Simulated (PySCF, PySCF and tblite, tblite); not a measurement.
# C₅H₆N₂: conformers and averaged spectra

Which conformers does C₅H₆N₂ (`N#CCCCC#N`) populate, and what do their averaged NMR parameters look like?

Programs: PySCF 2.14.0 with density-fitted response routines of our own, and tblite 0.8.0. All values are computed, except where a source is named. Atoms count from 0 throughout.

## Step 1: The molecule as given

13 atoms, charge 0, multiplicity 1; geometry from: MMFF94s geometry.

Bonds of the start (Å): C1–C2 1.45, C2–C3 1.53, C2–H7 1.10, C2–H8 1.10, C3–C4 1.54, C3–H10 1.10, C3–H9 1.11, C4–C5 1.48, C4–H11 1.10, C4–H12 1.10, C5–N6 1.16, N0–C1 1.17.

## Step 2: GFN2-xTB relaxation, conformer 1

The job: settings as JSON, then the geometry in Å.

```
{"job": {"xc": "GFN2-xTB", "basis": "xTB", "kind": "relax"}, "charge": 0, "multiplicity": 1}
N      2.547700     0.775500     1.446700
C      1.899700     0.557400     0.493600
C      1.084400     0.243300    -0.666200
C     -0.008600    -0.781700    -0.354100
C     -1.077800    -0.305800     0.648700
C     -1.898100     0.775400     0.069700
N     -2.516800     1.634100    -0.404900
H      0.634800     1.170000    -1.061100
H      1.722500    -0.158500    -1.460800
H      0.460400    -1.690500     0.073100
H     -0.494500    -1.093100    -1.285300
H     -1.734400    -1.151300     0.892400
H     -0.623600     0.025600     1.590300
```

Started as:

```sh
$ OMP_NUM_THREADS=1 python ens_run.py task.json out
```

The driver reads the study from task.json and runs its stages one after another.

The log of the run:

```text
step      E/eV     max force
  0    -531.31676    3.611
  1    -530.98790   11.842
  2    -531.40847    1.080
  3    -531.41433    1.394
  4    -531.42938    0.667
  5    -531.43448    0.278
  6    -531.43841    0.129
  7    -531.43948    0.145
  8    -531.44087    0.076
  9    -531.44145    0.073
 10    -531.44233    0.084
 11    -531.44359    0.131
 12    -531.44551    0.156
 13    -531.44725    0.113
 14    -531.44821    0.060
 15    -531.44865    0.060
 16    -531.44911    0.064
 17    -531.44976    0.079
 18    -531.45043    0.074
 19    -531.45091    0.063
 20    -531.45119    0.049
 21    -531.45142    0.041
 22    -531.45163    0.040
 23    -531.45163    0.040
 24    -531.45170    0.053
 25    -531.45179    0.066
 26    -531.45187    0.026
 27    -531.45197    0.037
 28    -531.45208    0.046
 29    -531.45216    0.063
 30    -531.45216    0.096
 31    -531.45225    0.021
 32    -531.45229    0.028
 33    -531.45234    0.034
 34    -531.45237    0.021
 35    -531.45241    0.019
 36    -531.45244    0.022
 37    -531.45247    0.021
 38    -531.45248    0.010
 39    -531.45250    0.010
 40    -531.45251    0.017
 41    -531.45253    0.020
 42    -531.45254    0.013
 43    -531.45256    0.013
 44    -531.45259    0.016
 45    -531.45263    0.025
 46    -531.45267    0.023
 47    -531.45270    0.013
 48    -531.45274    0.015
 49    -531.45277    0.019
 50    -531.45279    0.017
 51    -531.45281    0.014
 52    -531.45283    0.011
 53    -531.45284    0.017
 54    -531.45286    0.018
 55    -531.45288    0.010
 56    -531.45289    0.010
 57    -531.45290    0.013
 58    -531.45292    0.021
 59    -531.45295    0.021
 60    -531.45297    0.016
 61    -531.45299    0.016
 62    -531.45302    0.020
 63    -531.45305    0.023
 64    -531.45308    0.015
 65    -531.45309    0.012
 66    -531.45311    0.019
 67    -531.45314    0.028
 68    -531.45317    0.023
 69    -531.45318    0.010
 70    -531.45318    0.006
 71    -531.45319    0.010
 72    -531.45319    0.011
 73    -531.45319    0.006
 74    -531.45319    0.001
```

Gain 0.136 eV; displacement 0.08 Å root mean square.

**GFN2-xTB relaxation, conformer 2**

The job: settings as JSON, then the geometry in Å.

```
{"job": {"xc": "GFN2-xTB", "basis": "xTB", "kind": "relax"}, "charge": 0, "multiplicity": 1}
N     -2.503000     1.120400     1.359400
C     -1.987700     0.318600     0.710000
C     -1.280500    -0.691600    -0.096100
C      0.228100    -0.608700     0.058200
C      0.829200     0.680800    -0.472300
C      2.292600     0.649400    -0.406000
N      3.456200     0.614700    -0.351400
H     -1.625000    -1.682800     0.198000
H     -1.552100    -0.561400    -1.153200
H      0.669200    -1.471800    -0.456100
H      0.493900    -0.733000     1.123900
H      0.521200     0.820400    -1.521200
H      0.453500     1.545400     0.096000
```

The log of the run:

```text
step      E/eV     max force
  0    -531.32694    2.878
  1    -531.20060    8.180
  2    -531.39906    0.718
  3    -531.40504    0.813
  4    -531.41330    0.573
  5    -531.41863    0.245
  6    -531.42067    0.089
  7    -531.42136    0.076
  8    -531.42198    0.065
  9    -531.42235    0.052
 10    -531.42262    0.053
 11    -531.42286    0.050
 12    -531.42313    0.052
 13    -531.42337    0.040
 14    -531.42337    0.040
 15    -531.42347    0.054
 16    -531.42362    0.081
 17    -531.42374    0.030
 18    -531.42384    0.039
 19    -531.42396    0.052
 20    -531.42406    0.102
 21    -531.42426    0.055
 22    -531.42447    0.056
 23    -531.42488    0.054
 24    -531.42500    0.052
 25    -531.42534    0.053
 26    -531.42553    0.052
 27    -531.42575    0.034
 28    -531.42590    0.032
 29    -531.42602    0.037
 30    -531.42611    0.039
 31    -531.42619    0.027
 32    -531.42626    0.030
 33    -531.42634    0.030
 34    -531.42642    0.026
 35    -531.42653    0.027
 36    -531.42666    0.033
 37    -531.42680    0.030
 38    -531.42694    0.036
 39    -531.42705    0.029
 40    -531.42713    0.020
 41    -531.42719    0.021
 42    -531.42725    0.018
 43    -531.42730    0.021
 44    -531.42734    0.015
 45    -531.42737    0.017
 46    -531.42741    0.018
 47    -531.42746    0.022
 48    -531.42752    0.023
 49    -531.42757    0.015
 50    -531.42759    0.013
 51    -531.42760    0.013
 52    -531.42762    0.012
 53    -531.42764    0.009
 54    -531.42765    0.006
 55    -531.42765    0.006
 56    -531.42766    0.008
 57    -531.42766    0.009
 58    -531.42767    0.007
 59    -531.42768    0.005
 60    -531.42768    0.007
 61    -531.42769    0.008
 62    -531.42770    0.006
 63    -531.42770    0.006
 64    -531.42770    0.005
 65    -531.42771    0.007
 66    -531.42771    0.008
 67    -531.42772    0.005
 68    -531.42772    0.004
```

Relaxing gained 0.101 eV and moved the atoms by 0.08 Å on average (rms).

**GFN2-xTB relaxation, conformer 3**

The job: settings as JSON, then the geometry in Å.

```
{"job": {"xc": "GFN2-xTB", "basis": "xTB", "kind": "relax"}, "charge": 0, "multiplicity": 1}
N      3.514900     0.708300    -0.090200
C      2.470500     0.217100    -0.283000
C      1.179400    -0.422700    -0.503000
C      0.056900     0.336700     0.218300
C     -1.303500    -0.326600    -0.005700
C     -2.373700     0.396400     0.690400
N     -3.210200     0.970100     1.246900
H      0.966800    -0.432000    -1.577900
H      1.208700    -1.464300    -0.166600
H      0.026900     1.374600    -0.101500
H      0.270500     0.353100     1.301900
H     -1.526700    -0.345200    -1.085000
H     -1.284900    -1.365100     0.337800
```

The log of the run:

```text
step      E/eV     max force
  0    -531.30102    3.383
  1    -531.03331   10.592
  2    -531.37581    0.951
  3    -531.38172    1.135
  4    -531.39426    0.691
  5    -531.39854    0.284
  6    -531.40031    0.065
  7    -531.40059    0.060
  8    -531.40091    0.025
  9    -531.40091    0.025
 10    -531.40093    0.059
 11    -531.40099    0.020
 12    -531.40101    0.014
 13    -531.40105    0.018
 14    -531.40107    0.021
 15    -531.40110    0.049
 16    -531.40113    0.067
 17    -531.40117    0.023
 18    -531.40118    0.008
 19    -531.40119    0.009
 20    -531.40120    0.006
 21    -531.40120    0.004
 22    -531.40120    0.006
 23    -531.40121    0.006
 24    -531.40121    0.006
 25    -531.40122    0.007
 26    -531.40122    0.009
 27    -531.40123    0.010
 28    -531.40124    0.011
 29    -531.40126    0.009
 30    -531.40126    0.006
 31    -531.40127    0.003
```

Gain 0.100 eV; displacement 0.03 Å root mean square.

## Step 3: GFN2-xTB relaxation, conformer 4

The job: settings as JSON, then the geometry in Å.

```
{"job": {"xc": "GFN2-xTB", "basis": "xTB", "kind": "relax"}, "charge": 0, "multiplicity": 1}
N      2.591900     1.380600     0.180300
C      1.881200     0.537100    -0.194500
C      1.040800    -0.564300    -0.658900
C     -0.171700    -0.821800     0.238900
C     -1.340500     0.139600     0.058900
C     -1.146800     1.428500     0.724200
N     -1.012700     2.451500     1.260300
H      0.703500    -0.355200    -1.682200
H      1.644700    -1.475800    -0.705900
H      0.133000    -0.860400     1.304900
H     -0.545500    -1.834300    -0.001600
H     -1.532500     0.296000    -1.014600
H     -2.249800    -0.321100     0.472400
```

The log of the run:

```text
step      E/eV     max force
  0    -531.22220    2.842
  1    -530.96860    8.428
  2    -531.30028    0.672
  3    -531.30779    0.437
  4    -531.30880    1.734
  5    -531.32019    0.504
  6    -531.32215    0.141
  7    -531.32366    0.123
  8    -531.32511    0.203
  9    -531.32579    0.136
 10    -531.32652    0.057
 11    -531.32719    0.127
 12    -531.32800    0.164
 13    -531.32872    0.128
 14    -531.32940    0.078
 15    -531.33021    0.127
 16    -531.33144    0.225
 17    -531.33308    0.277
 18    -531.33475    0.217
 19    -531.33601    0.086
 20    -531.33687    0.104
 21    -531.33776    0.166
 22    -531.33853    0.129
 23    -531.33893    0.048
 24    -531.33914    0.038
 25    -531.33914    0.038
 26    -531.33923    0.083
 27    -531.33955    0.049
 28    -531.33974    0.050
 29    -531.33994    0.056
 30    -531.34016    0.206
 31    -531.34060    0.081
 32    -531.34105    0.094
 33    -531.34179    0.057
 34    -531.34204    0.052
 35    -531.34255    0.048
 36    -531.34280    0.044
 37    -531.34301    0.032
 38    -531.34315    0.027
 39    -531.34328    0.038
 40    -531.34339    0.039
 41    -531.34348    0.032
 42    -531.34356    0.024
 43    -531.34365    0.030
 44    -531.34374    0.024
 45    -531.34381    0.024
 46    -531.34390    0.033
 47    -531.34401    0.041
 48    -531.34414    0.040
 49    -531.34424    0.024
 50    -531.34432    0.025
 51    -531.34440    0.026
 52    -531.34449    0.035
 53    -531.34457    0.028
 54    -531.34462    0.017
 55    -531.34465    0.015
 56    -531.34467    0.014
 57    -531.34469    0.010
 58    -531.34470    0.007
 59    -531.34470    0.006
 60    -531.34471    0.006
 61    -531.34471    0.005
 62    -531.34471    0.004
```

Relaxing gained 0.123 eV and moved the atoms by 0.12 Å on average (rms).

## Step 4: DFT optimisation, conformer 1: PBE0-D3(BJ)/def2-SVP

The job: settings as JSON, then the geometry in Å.

```
{"job": {"kind": "geom", "xc": "PBE0", "basis": "def2-SVP", "d3": "d3bj", "grid": 1, "maxiter": 40}, "charge": 0, "multiplicity": 1}
N      2.392859     0.806260     1.448512
C      1.807175     0.569925     0.496025
C      1.044194     0.239319    -0.681384
C     -0.008655    -0.831188    -0.363355
C     -1.045459    -0.316928     0.644716
C     -1.794635     0.782589     0.090126
N     -2.369817     1.650427    -0.381172
H      0.559400     1.148438    -1.050611
H      1.733474    -0.123466    -1.448870
H      0.481000    -1.714633     0.052416
H     -0.510036    -1.120396    -1.289681
H     -1.746087    -1.114247     0.907746
H     -0.547801     0.024387     1.557803
```

The log of the run:

```text
step   0  E = -303.03737725  max force = 0.031351
step   1  E = -303.03948694  max force = 0.001760
step   2  E = -303.03951315  max force = 0.000307
step   3  E = -303.03952591  max force = 0.000431
optimisation converged
```

It took 26 s on 1 thread of Arm Neoverse V1, shared host; peak memory 0.5 GiB.

The energy fell by 0.058 eV, and the atoms moved 0.04 Å (root mean square).

## Step 5: DFT optimisation, conformer 2: PBE0-D3(BJ)/def2-SVP

The job: settings as JSON, then the geometry in Å.

```
{"job": {"kind": "geom", "xc": "PBE0", "basis": "def2-SVP", "d3": "d3bj", "grid": 1, "maxiter": 40}, "charge": 0, "multiplicity": 1}
N     -2.378290     1.180698     1.297434
C     -1.907158     0.340724     0.682421
C     -1.284759    -0.704574    -0.091611
C      0.242228    -0.658186     0.044657
C      0.806090     0.671646    -0.471382
C      2.243703     0.686782    -0.370312
N      3.383276     0.675065    -0.289050
H     -1.663520    -1.667319     0.262511
H     -1.579763    -0.581666    -1.138364
H      0.674542    -1.485318    -0.522942
H      0.520661    -0.786190     1.093322
H      0.533680     0.823525    -1.520693
H      0.404921     1.505300     0.113322
```

The log of the run:

```text
step   0  E = -303.03602984  max force = 0.037400
step   1  E = -303.03808330  max force = 0.001885
step   2  E = -303.03810318  max force = 0.000379
step   3  E = -303.03810452  max force = 0.000119
optimisation converged
```

Run time: 25 s. Hardware: 1 thread of Arm Neoverse V1, shared host; peak memory 0.5 GiB.

Gain 0.056 eV; displacement 0.03 Å root mean square.

## Step 6: DFT optimisation, conformer 3: PBE0-D3(BJ)/def2-SVP

The job: settings as JSON, then the geometry in Å.

```
{"job": {"kind": "geom", "xc": "PBE0", "basis": "def2-SVP", "d3": "d3bj", "grid": 1, "maxiter": 40}, "charge": 0, "multiplicity": 1}
N      3.458087     0.705065    -0.087445
C      2.449746     0.202874    -0.277027
C      1.169147    -0.418830    -0.506112
C      0.059543     0.338074     0.232822
C     -1.300838    -0.325027    -0.011034
C     -2.347292     0.386436     0.680049
N     -3.167846     0.958252     1.231942
H      0.977533    -0.424699    -1.583686
H      1.223254    -1.455157    -0.158362
H      0.030082     1.374234    -0.112369
H      0.274641     0.349801     1.303929
H     -1.537848    -0.332055    -1.079501
H     -1.292597    -1.358481     0.349067
```

The log of the run:

```text
step   0  E = -303.03442527  max force = 0.033121
step   1  E = -303.03644393  max force = 0.002563
step   2  E = -303.03647262  max force = 0.000420
step   3  E = -303.03647750  max force = 0.000221
optimisation converged
```

Run time: 25 s. Hardware: 1 thread of Arm Neoverse V1, shared host; peak memory 0.5 GiB.

Gain 0.056 eV; displacement 0.03 Å root mean square.

## Step 7: DFT optimisation, conformer 4: PBE0-D3(BJ)/def2-SVP

The job: settings as JSON, then the geometry in Å.

```
{"job": {"kind": "geom", "xc": "PBE0", "basis": "def2-SVP", "d3": "d3bj", "grid": 1, "maxiter": 40}, "charge": 0, "multiplicity": 1}
N      2.370517     1.471236     0.215922
C      1.759022     0.583292    -0.160764
C      1.025579    -0.563205    -0.642173
C     -0.196373    -0.891622     0.224182
C     -1.326657     0.132787     0.067265
C     -1.014758     1.405704     0.672777
N     -0.801899     2.413104     1.166836
H      0.720727    -0.370005    -1.675651
H      1.714277    -1.413948    -0.643023
H      0.103003    -0.949466     1.273350
H     -0.576481    -1.871474    -0.074499
H     -1.547692     0.298720    -0.991970
H     -2.233653    -0.244638     0.550021
```

The log of the run:

```text
step   0  E = -303.03123799  max force = 0.033410
step   1  E = -303.03393046  max force = 0.002641
step   2  E = -303.03398345  max force = 0.000931
step   3  E = -303.03399601  max force = 0.000506
step   4  E = -303.03399876  max force = 0.000392
optimisation converged
```

Run time: 32 s. Hardware: 1 thread of Arm Neoverse V1, shared host; peak memory 0.51 GiB.

Gain 0.075 eV; displacement 0.07 Å root mean square.

## Step 8: Shieldings, conformer 1: PBE0/pcSseg-1 in cyclohexane

The job: settings as JSON, then the geometry in Å.

```
{"job": {"xc": "PBE0", "basis": "pcSseg-1", "solvent": "cyclohexane", "kind": "nmr", "pop": true}, "charge": 0, "multiplicity": 1}
N      2.510412     0.818279     1.423252
C      1.922701     0.553611     0.462185
C      1.142728     0.181433    -0.712999
C      0.073589    -0.865955    -0.391494
C     -0.979524    -0.370038     0.602553
C     -1.736698     0.763309     0.082689
N     -2.303484     1.663836    -0.372192
H      0.678185     1.092390    -1.126190
H      1.831345    -0.199789    -1.482738
H      0.548098    -1.766389     0.026022
H     -0.413968    -1.163161    -1.331830
H     -1.684252    -1.179312     0.848368
H     -0.503027    -0.065406     1.549400
```

The log of the run:

```text
coarse grid: 11280 points
cycle   1  E = -303.1177949580  dE =  7.850e-01  |g| = 5.295e-01  |ddm| = 3.279e+00
cycle   2  E = -302.8846326160  dE =  2.332e-01  |g| = 1.171e+00  |ddm| = 1.301e+00
cycle   3  E = -303.1855208787  dE = -3.009e-01  |g| = 7.943e-02  |ddm| = 8.269e-01
cycle   4  E = -303.1868578390  dE = -1.337e-03  |g| = 3.572e-02  |ddm| = 8.880e-02
cycle   5  E = -303.1871575717  dE = -2.997e-04  |g| = 7.744e-03  |ddm| = 3.054e-02
cycle   6  E = -303.1871716070  dE = -1.404e-05  |g| = 1.349e-03  |ddm| = 6.630e-03
cycle   7  E = -303.1871720150  dE = -4.081e-07  |g| = 3.159e-04  |ddm| = 1.460e-03
final grid: 110256 points
cycle   8  E = -303.2276112010  dE = -2.797e-05  |g| = 6.190e-03  |ddm| = 2.379e-02
cycle   9  E = -303.2276108509  dE =  3.501e-07  |g| = 6.392e-03  |ddm| = 1.021e-02
cycle  10  E = -303.2276209251  dE = -1.007e-05  |g| = 6.522e-04  |ddm| = 4.909e-03
cycle  11  E = -303.2276210066  dE = -8.150e-08  |g| = 2.993e-04  |ddm| = 6.836e-04
cycle  12  E = -303.2276210230  dE = -1.646e-08  |g| = 1.118e-04  |ddm| = 2.337e-04
cycle  13  E = -303.2276210257  dE = -2.680e-09  |g| = 1.898e-05  |ddm| = 7.463e-05
cycle  14  E = -303.2276210258  dE = -7.560e-11  |g| = 6.492e-06  |ddm| = 1.785e-05
converged SCF energy = -303.2276210258

GIAO shielding tensors (ppm)
atom      isotropic    diamagn.    paramagn.     s11        s22        s33       span
  0 N      -33.582     340.219    -373.801   -209.470   -196.386    305.111    514.581
  1 C       58.751     261.231    -202.480    -60.701    -54.871    291.825    352.526
  2 C      168.136     249.954     -81.818    152.909    170.358    181.140     28.230
  3 C      159.366     247.368     -88.002    151.347    162.187    164.565     13.217
  4 C      168.092     250.128     -82.036    152.765    170.425    181.087     28.321
  5 C       58.748     261.460    -202.712    -60.682    -54.874    291.802    352.484
  6 N      -33.677     340.359    -374.036   -209.574   -196.428    304.970    514.544
  7 H       28.630      30.010      -1.380     24.758     27.426     33.707      8.949
  8 H       28.846      27.169       1.677     23.418     27.257     35.863     12.445
  9 H       29.529      30.121      -0.592     24.623     27.958     36.007     11.383
 10 H       29.532      30.169      -0.637     24.615     27.963     36.019     11.404
 11 H       28.848      27.547       1.302     23.424     27.247     35.874     12.449
 12 H       28.633      30.170      -1.537     24.768     27.412     33.718      8.950
```

Wall time 17 s (1 thread of Arm Neoverse V1, shared host); peak memory 0.78 GiB.

This run: HOMO -9.54 eV, LUMO 0.22 eV; dipole 4.97 D.

## Step 9: Shieldings, conformer 2: PBE0/pcSseg-1 in cyclohexane

The job: settings as JSON, then the geometry in Å.

```
{"job": {"xc": "PBE0", "basis": "pcSseg-1", "solvent": "cyclohexane", "kind": "nmr", "pop": false}, "charge": 0, "multiplicity": 1}
N     -2.464239     1.078176     1.376250
C     -1.982446     0.221713     0.765219
C     -1.330049    -0.832596    -0.003805
C      0.194292    -0.801282     0.119626
C      0.793718     0.516001    -0.375154
C      2.246964     0.537781    -0.275580
N      3.400813     0.530090    -0.191699
H     -1.717484    -1.804117     0.340770
H     -1.638166    -0.727132    -1.057376
H      0.607637    -1.640313    -0.459925
H      0.485206    -0.965819     1.168286
H      0.517608     0.698189    -1.427291
H      0.391536     1.363178     0.205564
```

The log of the run:

```text
coarse grid: 11280 points
cycle   1  E = -303.1166799456  dE =  7.872e-01  |g| = 5.292e-01  |ddm| = 3.307e+00
cycle   2  E = -302.8851786506  dE =  2.315e-01  |g| = 1.166e+00  |ddm| = 1.337e+00
cycle   3  E = -303.1849616267  dE = -2.998e-01  |g| = 7.683e-02  |ddm| = 8.494e-01
cycle   4  E = -303.1862092891  dE = -1.248e-03  |g| = 3.498e-02  |ddm| = 8.666e-02
cycle   5  E = -303.1864972042  dE = -2.879e-04  |g| = 8.083e-03  |ddm| = 3.079e-02
cycle   6  E = -303.1865126508  dE = -1.545e-05  |g| = 1.319e-03  |ddm| = 6.863e-03
cycle   7  E = -303.1865128335  dE = -1.827e-07  |g| = 1.000e-03  |ddm| = 1.489e-03
final grid: 110256 points
cycle   8  E = -303.2268519325  dE = -2.723e-05  |g| = 6.626e-03  |ddm| = 2.349e-02
cycle   9  E = -303.2268474049  dE =  4.528e-06  |g| = 8.136e-03  |ddm| = 1.116e-02
cycle  10  E = -303.2268616757  dE = -1.427e-05  |g| = 2.493e-03  |ddm| = 6.393e-03
cycle  11  E = -303.2268629853  dE = -1.310e-06  |g| = 3.175e-04  |ddm| = 1.704e-03
cycle  12  E = -303.2268630076  dE = -2.230e-08  |g| = 6.315e-05  |ddm| = 2.805e-04
cycle  13  E = -303.2268630085  dE = -9.404e-10  |g| = 1.507e-05  |ddm| = 5.556e-05
converged SCF energy = -303.2268630085

GIAO shielding tensors (ppm)
atom      isotropic    diamagn.    paramagn.     s11        s22        s33       span
  0 N      -35.102     339.787    -374.889   -209.606   -197.490    301.789    511.395
  1 C       59.198     260.798    -201.600    -59.859    -54.423    291.875    351.735
  2 C      166.643     248.327     -81.683    152.760    168.720    178.450     25.690
  3 C      159.443     247.954     -88.511    147.574    160.279    170.476     22.902
  4 C      167.722     249.834     -82.112    151.315    167.680    184.172     32.857
  5 C       58.642     258.881    -200.239    -61.127    -56.194    293.246    354.373
  6 N      -31.279     340.156    -371.435   -200.260   -197.008    303.430    503.691
  7 H       28.751      26.437       2.315     23.422     27.167     35.665     12.243
  8 H       29.170      28.183       0.986     24.689     27.747     35.073     10.384
  9 H       29.519      30.262      -0.743     24.493     28.701     35.365     10.872
 10 H       29.428      30.816      -1.388     24.904     28.862     34.518      9.614
 11 H       29.243      29.061       0.182     24.119     28.958     34.652     10.533
 12 H       28.622      30.170      -1.548     23.230     29.244     33.394     10.164
```

It took 14 s on 1 thread of Arm Neoverse V1, shared host; peak memory 0.85 GiB.

This run: HOMO -9.49 eV, LUMO 0.12 eV; dipole 4.75 D.

(Continued in part 2 of 2.)
